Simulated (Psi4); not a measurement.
# SnHSCl (SMILES [SH][Sn][Cl]): B3LYP/def2-TZVP (core potential, sweep point 3)

Aim: the energy change on altering one bond length of SnHSCl at B3LYP/def2-TZVP (core potential, sweep point 3), from 2 runs. 

Program for the calculation: Psi4 1.11.

## 1. The system as given

SnHSCl has 4 atoms, charge 0, and is taken as a singlet. SMILES: `[SH][Sn][Cl]`. Geometry: relaxed at PBE0-D4/def2-TZVP.

Bond lengths: S1–Sn2 2.427 Å, Sn2–Cl3 2.379 Å, S1–H4 1.344 Å. Angles: S1–Sn2–Cl3 96.5°, Sn2–S1–H4 93.1°.

## 2. A single-point energy at B3LYP/def2-TZVP (core potential, sweep point 3)

The input, clhssn.inp:

```
memory 1600 mb

molecule {
  0 1
  S      0.185700     1.488500    -0.409700
  Sn    -1.395700    -0.351700    -0.341800
  Cl     0.088800    -1.950300     0.607800
  H      1.176700     0.753300     0.123400
  symmetry c1
}

set basis def2-TZVP
set puream true
set scf_type pk
set dft_radial_points 99
set dft_spherical_points 590

energy('b3lyp')
print_variables()
```

On the command line:

```
$ psi4 -n 1 clhssn.inp clhssn.out
```

clhssn.out:

```text
[...]
    !!!  WARNING: ECP capability is in beta. Please check occupations closely.  !!!
[...]
  Running in c1 symmetry.
[...]
  Nuclear repulsion =  213.489034180479024
[...]
  Multiplicity = 1
[...]
  Nalpha       = 28
  Nbeta        = 28
[...]
    Number of basis functions: 130
[...]
 WARNING: Atomic UHF is not converging! Try casting from a smaller basis or call Rob at CCMST.
   -------------------------
[...]
   @RKS iter   1: -1073.28218465865734   -9.89210e-01   6.08193e-03 DIIS/ADIIS
[...]
   @RKS iter   9: -1073.52674048931726   -2.67519e-08   3.61437e-07 DIIS
[...]
    Orbital Energies [Eh]
    ---------------------
    Doubly Occupied:
       1A   -101.499652     2A    -88.856334     3A     -9.432714
       4A     -7.934732     5A     -7.190739     6A     -7.187785
       7A     -7.186712     8A     -5.896513     9A     -5.893142
      10A     -5.891475    11A     -5.131977    12A     -3.476020
      13A     -3.470905    14A     -3.467580    15A     -1.057912
      16A     -1.055204    17A     -1.052438    18A     -1.052235
      19A     -1.048016    20A     -0.795191    21A     -0.722830
      22A     -0.479489    23A     -0.408937    24A     -0.338411
      25A     -0.325602    26A     -0.317030    27A     -0.276529
      28A     -0.267856
[...]
  @RKS Final Energy: -1073.52674048931726
   => Energetics <=
    Nuclear Repulsion Energy =            213.4890341804790239
    One-Electron Energy =               -1989.1141708410991669
    Two-Electron Energy =                 760.6088419124163238
    DFT Exchange-Correlation Energy =     -58.5104457411134149
    Empirical Dispersion Energy =           0.0000000000000000
    VV10 Nonlocal Energy =                  0.0000000000000000
    Total Energy =                      -1073.5267404893172625
[...]
 Multipole Moments:
 ------------------------------------------------------------------------------------
     Multipole            Electronic (a.u.)      Nuclear  (a.u.)        Total (a.u.)
 ------------------------------------------------------------------------------------
 L = 1.  Multiply by 2.5417464519 to convert [e a0] to [Debye]
 Dipole X            :        -41.9588087           41.1784221           -0.7803866
 Dipole Y            :         -3.9267632            4.0920540            0.1652908
 Dipole Z            :        -11.8780029           11.5845444           -0.2934584
 Magnitude           :                                                    0.8499660
[...]
```

Wall time 14 s (1 thread of Intel Xeon Platinum 8488C (Sapphire Rapids), shared host); peak memory 0.89 GiB.

## 3. The distorted shape

The input, job.in:

```
memory 1600 MB

molecule {
  S      0.976370     2.408565    -0.443649
  Sn    -1.395700    -0.351700    -0.341800
  Cl     0.088800    -1.950300     0.607800
  H      1.967370     1.673365     0.089451
  symmetry c1
}

set {
  basis                def2-TZVP
  reference            rks
  puream               true
  scf_type             pk
  dft_radial_points    99
  dft_spherical_points 590
}

e_tot = energy("b3lyp")
print_variables()
```

On the command line:

```
$ psi4 -i job.in -o job.out -n 1
```

job.out:

```text
[...]
    !!!  WARNING: ECP capability is in beta. Please check occupations closely.  !!!
[...]
  Running in c1 symmetry.
[...]
  Nuclear repulsion =  177.264859481611296
[...]
  Multiplicity = 1
[...]
  Nalpha       = 28
  Nbeta        = 28
[...]
    Number of basis functions: 130
[...]
 WARNING: Atomic UHF is not converging! Try casting from a smaller basis or call Rob at CCMST.
   -------------------------
[...]
   @RKS iter   1: -1073.23187134570912   -1.23076e+00   5.84434e-03 DIIS/ADIIS
[...]
   @RKS iter  14: -1073.45431163346939   -2.28606e-08   3.95753e-07 DIIS
[...]
    Orbital Energies [Eh]
    ---------------------
    Doubly Occupied:
       1A   -101.532785     2A    -88.813880     3A     -9.465036
       4A     -7.888383     5A     -7.222956     6A     -7.220167
       7A     -7.219237     8A     -5.850238     9A     -5.848586
      10A     -5.844041    11A     -5.179178    12A     -3.522540
      13A     -3.517436    14A     -3.515382    15A     -1.102467
      16A     -1.100345    17A     -1.098991    18A     -1.096719
      19A     -1.094288    20A     -0.822646    21A     -0.654048
      22A     -0.501646    23A     -0.354493    24A     -0.350655
      25A     -0.348752    26A     -0.345715    27A     -0.226947
      28A     -0.212117
[...]
  @RKS Final Energy: -1073.45431163346939
   => Energetics <=
    Nuclear Repulsion Energy =            177.2648594816112961
    One-Electron Energy =               -1916.1086246200302412
    Two-Electron Energy =                 723.8079418132240335
    DFT Exchange-Correlation Energy =     -58.4184883082743411
    Empirical Dispersion Energy =           0.0000000000000000
    VV10 Nonlocal Energy =                  0.0000000000000000
    Total Energy =                      -1073.4543116334693877
[...]
 Multipole Moments:
 ------------------------------------------------------------------------------------
     Multipole            Electronic (a.u.)      Nuclear  (a.u.)        Total (a.u.)
 ------------------------------------------------------------------------------------
 L = 1.  Multiply by 2.5417464519 to convert [e a0] to [Debye]
 Dipole X            :        -53.8058142           51.8890949           -1.9167193
 Dipole Y            :        -17.9244323           16.5555536           -1.3688788
 Dipole Z            :        -11.3047796           11.1246603           -0.1801193
 Magnitude           :                                                    2.3622203
[...]
```

It took 16 s on 1 thread of Intel Xeon Platinum 8488C (Sapphire Rapids), shared host; peak memory 0.89 GiB.

## 4. Outcome

At B3LYP/def2-TZVP (core potential, sweep point 3):

| quantity | value |
| --- | --- |
| first shape: total energy | -1073.52674 Eh |
| first shape: dipole moment | 2.16 D |
| first shape: HOMO energy | -7.29 eV |
| first shape: LUMO energy | -3.00 eV |
| first shape: HOMO–LUMO gap | 4.28 eV |
| distorted shape: total energy | -1073.45431 Eh |
| distorted shape: dipole moment | 6.00 D |
| distorted shape: HOMO energy | -5.77 eV |
| distorted shape: LUMO energy | -4.14 eV |
| distorted shape: HOMO–LUMO gap | 1.63 eV |
| energy change with the S1–Sn2 bond stretched from 2.427 to 3.641 Å | 1.971 eV |

What this shows: One bond (distorted shape) is far stretched, which a spin-restricted single reference describes badly; a broken-symmetry solution may lie lower. With the S1–Sn2 bond stretched from 2.427 to 3.641 Å the energy rises by 1.97 eV (45 kcal/mol). The first shape isn't relaxed at this level, so the change isn't measured from a minimum. A restricted reference can't describe the breaking bond well at this length.
